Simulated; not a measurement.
# In4SbAs3: properties of a relaxed candidate, part 3 of 4

Aim: for this structure of In4SbAs3, see whether it has a gap, which orbitals make up the states near it and how charge is shared, tighten the relaxation, test it by its phonons and repeat the electronic structure at other levels of theory.

DFT PBE, scalar-relativistic, plane waves, PAW. Earlier steps stand in the parts before.

## (5) Linear response at Γ

input.yaml

```yaml
crystal:
  lattice:
    - [6.3022673894, 0.0, 0.0]
    - [0.0, 6.3022673894, 0.0]
    - [0.0, 0.0, 6.3022673894]
  atoms:
    - { symbol: In, position: [0.2419438611, 0.7580561389, 0.2419438611] }
    - { symbol: In, position: [0.2419438611, 0.2419438611, 0.7580561389] }
    - { symbol: In, position: [0.7580561389, 0.7580561389, 0.7580561389] }
    - { symbol: In, position: [0.7580561389, 0.2419438611, 0.2419438611] }
    - { symbol: Sb, position: [0.5, 0.5, 0.5] }
    - { symbol: As, position: [0.5, 0.0, 0.0] }
    - { symbol: As, position: [0.0, 0.0, 0.5] }
    - { symbol: As, position: [0.0, 0.5, 0.0] }
basis:
  ecutwfc: 420
kpoints:
  mp_grid: { grid: [6, 6, 6] }
hamiltonian:
  xc: pbe
scf:
  occupations: { method: fermi_dirac, width: 0.15 }
output:
  eigenvalues: true
phonons:
  method: dfpt
  eigenvectors: true
```

Command:

```bash
$ dft run input.yaml --threads 4 --pin off --max-ram 8192MiB --backend cpu --events-out ev --progress --plain --runs-dir out
```

What it wrote:

```text
Warning: RAYON_NUM_THREADS=4 ignored (pool sized by the plan → 4); use --threads N
band count auto-derived: 70 (N_el = 112.0; filled up to band 56; 68 by the electrons, moments and atoms)
Engine: dft, aarch64-unknown-linux-gnu
Pseudopotentials: kind: paw
Pseudopotential: In, paw, valence charge 13, recommended cutoff 420 eV (normal), In.paw
Pseudopotential: Sb, paw, valence charge 15, recommended cutoff 420 eV (normal), Sb.paw
Pseudopotential: As, paw, valence charge 15, recommended cutoff 420 eV (normal), As.paw
Functional definition: PBE
  parameter kappa = 0.804
  parameter beta = 0.06672455060314922
  exchange = pbe_x(kappa = kappa, mu = beta*pi^2/3)
  correlation = pbe_c(beta = beta)
Crystal: 8 atoms, lattice volume = 250.317 Å³
Basis set: ecut = 420 eV, 4945 PW (Γ), exchange–correlation on 90×90×90 points (8 copies of the dense FFT grid, shifted against one another)
Bands: 70, of which v1, the nominal top of the filled ones, is band 56 counted from 1 (55 counted from 0)
Symmetry: 24 space group operations
k-points: 112 of 216 (irreducible under 1 space group operation, time reversal used)
Non-local potential: In, projectors of the file, l = 0: 2, l = 1: 2, l = 2: 2, l = 3: 2
Non-local potential: Sb, projectors of the file, l = 0: 2, l = 1: 2, l = 2: 2, l = 3: 2
Non-local potential: As, projectors of the file, l = 0: 2, l = 1: 2, l = 2: 3, l = 3: 1
PAW form: soft (Blöchl's): semilocal exchange-correlation on the pseudo side does not see the compensation charge
PAW one-centre angular grid: In, 590 points (default); XC on 64 Gauss nodes
PAW one-centre angular grid: Sb, 590 points (default); XC on 64 Gauss nodes
PAW one-centre angular grid: As, 590 points (default); XC on 64 Gauss nodes
Initial density: superposition of atomic densities (neutral atoms: chi_scale 0, normalization atom), corrected by the library's trained network
Initial wavefunctions: pseudopotential atomic-orbital guess
Functional: x = pbe(κ = 0.804, μ = 0.2195149727645171), c = pbe(β = 0.06672455060314922)
SCF iter   1: F=—  HF=-43445.880430 eV  |F-HF|=—  |Δ(HF+E_count)|=         —  Δρ=2.39e-3  dr2=3.26e-2  ethr=1.77e-3  ⟨swp⟩=7.1  Hψ=30215  notcnv=0
preconditioner: auto → Resta (q_TF=auto, 2.386 Å⁻¹)  ε∞=3.0  [insulator: Δε(μ)=0.454 eV  Ē_g=13.916 eV  σ=0.150 eV  W_gap=0.63  n_scr=56 (ndim 8)  ℏωp=19.9 eV  f_vac=0.123  D(μ)=0.28/eV (n_scr^D=0)  ε∞_Penn≈3.0]
SCF iter   2: F=—  HF=-43445.866860 eV  |F-HF|=—  |Δ(HF+E_count)|=   1.36e-2  Δρ=1.14e-3  dr2=5.83e-3  ethr=2.91e-5  ⟨swp⟩=2.0  Hψ=13000  notcnv=0
SCF iter   3: F=—  HF=-43445.866226 eV  |F-HF|=—  |Δ(HF+E_count)|=   6.35e-4  Δρ=3.82e-4  dr2=7.49e-4  ethr=5.20e-6  ⟨swp⟩=2.4  Hψ=11433  notcnv=0
SCF iter   4: F=—  HF=-43445.866485 eV  |F-HF|=—  |Δ(HF+E_count)|=   2.60e-4  Δρ=1.78e-4  dr2=1.32e-4  ethr=6.69e-7  ⟨swp⟩=2.0  Hψ=9092  notcnv=0
SCF iter   5: F=—  HF=-43445.866649 eV  |F-HF|=—  |Δ(HF+E_count)|=   1.64e-4  Δρ=4.50e-5  dr2=5.68e-6  ethr=1.18e-7  ⟨swp⟩=3.0  Hψ=12232  notcnv=0
SCF iter   6: F=—  HF=-43445.866617 eV  |F-HF|=—  |Δ(HF+E_count)|=   3.18e-5  Δρ=1.64e-5  dr2=5.29e-7  ethr=5.07e-9  ⟨swp⟩=2.0  Hψ=14064  notcnv=0
SCF iter   7: F=—  HF=-43445.866618 eV  |F-HF|=—  |Δ(HF+E_count)|=   9.21e-7  Δρ=4.18e-6  dr2=4.66e-8  ethr=4.72e-10  ⟨swp⟩=2.0  Hψ=14082  notcnv=0
SCF iter   8: F=—  HF=-43445.866618 eV  |F-HF|=—  |Δ(HF+E_count)|=   6.97e-9  Δρ=1.59e-6  dr2=7.13e-9  ethr=4.16e-11  ⟨swp⟩=2.0  Hψ=14085  notcnv=0
SCF iter   9: F=—  HF=-43445.866618 eV  |F-HF|=—  |Δ(HF+E_count)|=   1.22e-8  Δρ=4.40e-7  dr2=4.24e-10  ethr=6.36e-12  ⟨swp⟩=2.0  Hψ=12408  notcnv=0
SCF iter  10: F=—  HF=-43445.866618 eV  |F-HF|=—  |Δ(HF+E_count)|=  9.09e-10  Δρ=1.06e-7  dr2=3.09e-11  ethr=1.00e-12  ⟨swp⟩=2.0  Hψ=11812  notcnv=0
SCF iter  11: F=-43445.866618 eV  HF=-43445.866618 eV  |F-HF|=0.00e0  |Δ(HF+E_count)|=  5.09e-11  Δρ=3.58e-8  dr2=4.44e-12  ethr=1.00e-12  ⟨swp⟩=10.6  Hψ=38521  notcnv=0
SCF 1 converged in 11 iterations: F = -43445.866618 eV  dr2 = 4.44e-12
DFPT response loops at Γ: preconditioner auto → Kerker (q_TF=auto, 2.386 Å⁻¹) (partly filled bands, converged f_vac=0.114); β = 1.00, the filter's whole step (`scf.mixing.beta` (0.50) is not read by the response loops under this deck's `scf.mixing.preconditioner`; to damp them name `kerker` or `kerker_dos`, under which they read `scf.mixing.beta`, and type it under 1.00, their step now; both keys bind the ground state too); Broyden in place of MSR1
SCF converged after 11 iterations
Free energy (F): -43445.866618 eV
Harris-Foulkes:  -43445.866618 eV  (|F-HF|=0.00e0)
Internal energy: -43445.838797 eV  (E = F + TS)
E sigma→0 (E₀):  -43445.852708 eV
Entropy (-TS):   -0.027821 eV (-3.478 meV/atom)
Fermi energy:    7.144842 eV
--- Per-component energies (eV) ---
  E_band       = -1282.398868
  E_kinetic    = 1484.683656
  E_local      = -13429.775355  (includes V_loc(G=0)·N_el)
  E_nonlocal   = -180.344355
  E_hartree    = 6293.226764
  E_xc         = -1234.509518
  E_vxc        = -727.519965  (∫ρ·V_xc dr)
  E_paw        = -26702.875963  (= ΣΔE_a)
  E_vpaw       = -1015.896494  (= ΣTr[D̂ρ^β])
  E_aug_tail   = 0.000126  (compensation charges beyond the density's cutoff)
  E_ewald      = -9676.244153
  E_smearing   = -0.027821  (= −TS)
  E_closure    = -0.000000  (closes the sum)
  Σ components = -43445.866618   (vs F -43445.866618, Δ=0.00e0)
--- Band table (eV; the first three rows and the last of 112) ---
  k-point 0: bands = ["-28.1741", "-28.1741", "-28.1741", "-28.1736", "-28.1736", "-28.1736", "-28.1718", "-28.1716", "-28.1716", "-28.1625", "-28.1625", "-28.1625", "-28.1577", "-28.1577", "-28.1574", "-21.3681", "-21.3681", "-21.3681", "-21.3524", "-21.3524", "-7.6069", "-7.6069", "-7.5899", "-7.4842", "-7.4842", "-7.4842", "-7.4360", "-7.4360", "-7.4360", "-7.4221", "-7.4221", "-7.4221", "-7.4174", "-7.4174", "-7.4174", "-7.3948", "-7.3948", "-7.3799", "-7.3799", "-7.3799", "-4.4026", "-2.9572", "-2.9572", "-1.7794", "1.2752", "1.2752", "1.2752", "4.7084", "4.7084", "4.7084", "4.7908", "4.7908", "4.7908", "6.1803", "6.8645", "6.8645", "6.8645", "8.4179", "8.5077", "8.5077", "8.6816", "8.6816", "8.6816", "10.4819", "10.4819", "10.4819", "13.5907", "14.9700", "14.9700", "14.9700"]
  k-point 1: bands = ["-28.1741", "-28.1740", "-28.1740", "-28.1737", "-28.1737", "-28.1736", "-28.1718", "-28.1716", "-28.1716", "-28.1625", "-28.1625", "-28.1625", "-28.1577", "-28.1577", "-28.1574", "-21.3681", "-21.3681", "-21.3681", "-21.3524", "-21.3524", "-7.6037", "-7.6011", "-7.5850", "-7.4925", "-7.4808", "-7.4808", "-7.4413", "-7.4383", "-7.4383", "-7.4260", "-7.4249", "-7.4249", "-7.4160", "-7.4140", "-7.4140", "-7.3958", "-7.3940", "-7.3815", "-7.3815", "-7.3808", "-4.3272", "-3.0650", "-2.9506", "-1.8377", "1.3025", "1.3025", "1.5557", "4.5829", "4.5829", "4.5936", "4.6159", "4.8519", "4.8519", "5.3847", "6.6320", "6.6320", "7.6235", "8.5006", "8.8144", "8.8762", "8.9501", "9.0453", "9.0453", "10.1703", "10.8144", "10.8144", "14.0801", "14.2157", "14.2625", "14.3530"]
  k-point 2: bands = ["-28.1741", "-28.1740", "-28.1740", "-28.1737", "-28.1737", "-28.1736", "-28.1718", "-28.1717", "-28.1716", "-28.1625", "-28.1625", "-28.1625", "-28.1577", "-28.1576", "-28.1575", "-21.3681", "-21.3681", "-21.3681", "-21.3524", "-21.3524", "-7.5970", "-7.5872", "-7.5718", "-7.5135", "-7.4718", "-7.4718", "-7.4532", "-7.4453", "-7.4453", "-7.4344", "-7.4289", "-7.4289", "-7.4119", "-7.4079", "-7.4079", "-7.3990", "-7.3918", "-7.3856", "-7.3856", "-7.3832", "-4.1159", "-3.3534", "-2.9374", "-1.9141", "1.3607", "1.3607", "2.2539", "4.1476", "4.3084", "4.3084", "4.3935", "4.5218", "5.1110", "5.1110", "6.1346", "6.1346", "8.4465", "8.7800", "9.1398", "9.6029", "9.8294", "9.9003", "9.9003", "10.0172", "11.6140", "11.6140", "12.7276", "12.7698", "13.2711", "13.2711"]
  k-point 111: bands = ["-28.1739", "-28.1739", "-28.1739", "-28.1738", "-28.1738", "-28.1738", "-28.1717", "-28.1717", "-28.1717", "-28.1626", "-28.1624", "-28.1624", "-28.1576", "-28.1576", "-28.1576", "-21.3681", "-21.3681", "-21.3681", "-21.3524", "-21.3524", "-7.5662", "-7.5662", "-7.5662", "-7.5360", "-7.4691", "-7.4691", "-7.4691", "-7.4640", "-7.4640", "-7.4520", "-7.4520", "-7.4520", "-7.3930", "-7.3930", "-7.3930", "-7.3896", "-7.3896", "-7.3896", "-7.3849", "-7.3849", "-3.3875", "-3.3875", "-3.3875", "-2.1359", "1.3140", "1.4965", "1.4965", "1.4965", "5.6745", "5.6745", "5.8545", "5.8545", "5.8545", "6.2218", "6.2218", "6.2218", "7.3529", "7.3529", "7.3529", "8.0917", "11.1684", "11.1684", "11.1684", "11.2141", "11.2141", "11.2141", "11.4175", "11.4175", "12.8693", "13.6128"]
--- Phonons (Γ-DFPT): 4 representative perturbations + reference, on 112 of 216 k-points (Σ response iterations 15) ---
  k mesh reduced under 1 symmetry operation, with k and −k counted as one. Each operation leaves every solved perturbation unchanged. A smaller set is not used because it would not reduce the number of displacements times k-points to solve
  ASR residual: 2.276e-5 → 0.000e0 eV/Å²; symmetrization residual: 2.870e-5 eV/Å²
  ASR residual per site (eV/Å²): 6.00e-6 6.00e-6 6.00e-6 6.00e-6 1.42e-6 2.28e-5 2.28e-5 2.28e-5
  Γ frequencies (cm⁻¹): 0.00 0.00 0.00 45.85 45.85 45.85 46.17 46.17 46.17 149.98 149.98 157.31 163.61 163.61 163.61 183.99 183.99 183.99 189.90 189.90 189.90 191.29 191.29 191.29
  non-analytic LO–TO correction: not included (Born effective charges unavailable; polar crystals: no LO–TO splitting at Γ)
```

Run time: 12 min. Hardware: 4 threads of Arm Neoverse N1, shared host; peak memory 5.2 GiB.

Optical levels at the zone centre, without the three acoustic modes (i: imaginary):

| cm⁻¹ | THz | modes |
| --- | --- | --- |
| 46 | 1.37 | 3 |
| 46 | 1.38 | 3 |
| 150 | 4.50 | 2 |
| 157 | 4.72 | 1 |
| 164 | 4.90 | 3 |
| 184 | 5.52 | 3 |
| 190 | 5.69 | 3 |
| 191 | 5.73 | 3 |

Displacements in the lowest optical mode (46 cm⁻¹), eigenvector over the root of the mass, scaled so that the longest move is 1. It is one member of a degenerate level, so its direction within the level is arbitrary.

| atom | x | y | z |
| --- | --- | --- | --- |
| In1 | -0.08 | -0.30 | 0.72 |
| In2 | -0.06 | 0.73 | -0.31 |
| In3 | -0.44 | 0.35 | 0.36 |
| In4 | 0.30 | -0.68 | -0.67 |
| Sb5 | 0.86 | -0.30 | -0.32 |
| As6 | -0.81 | 0.03 | 0.03 |
| As7 | -0.08 | 0.03 | 0.30 |
| As8 | -0.08 | 0.28 | 0.03 |

Displacements in the highest mode (191 cm⁻¹), eigenvector over the root of the mass, scaled so that the longest move is 1. It is one member of a degenerate level, so its direction within the level is arbitrary.

| atom | x | y | z |
| --- | --- | --- | --- |
| In1 | 0.01 | 0.42 | 0.42 |
| In2 | 0.02 | 0.41 | 0.43 |
| In3 | -0.16 | 0.23 | 0.26 |
| In4 | 0.18 | 0.24 | 0.26 |
| Sb5 | 0.00 | -0.05 | -0.05 |
| As6 | -0.03 | -0.57 | -0.60 |
| As7 | -0.02 | -0.57 | -0.82 |
| As8 | -0.02 | -0.78 | -0.60 |

(Continued in part 4 of 4.)
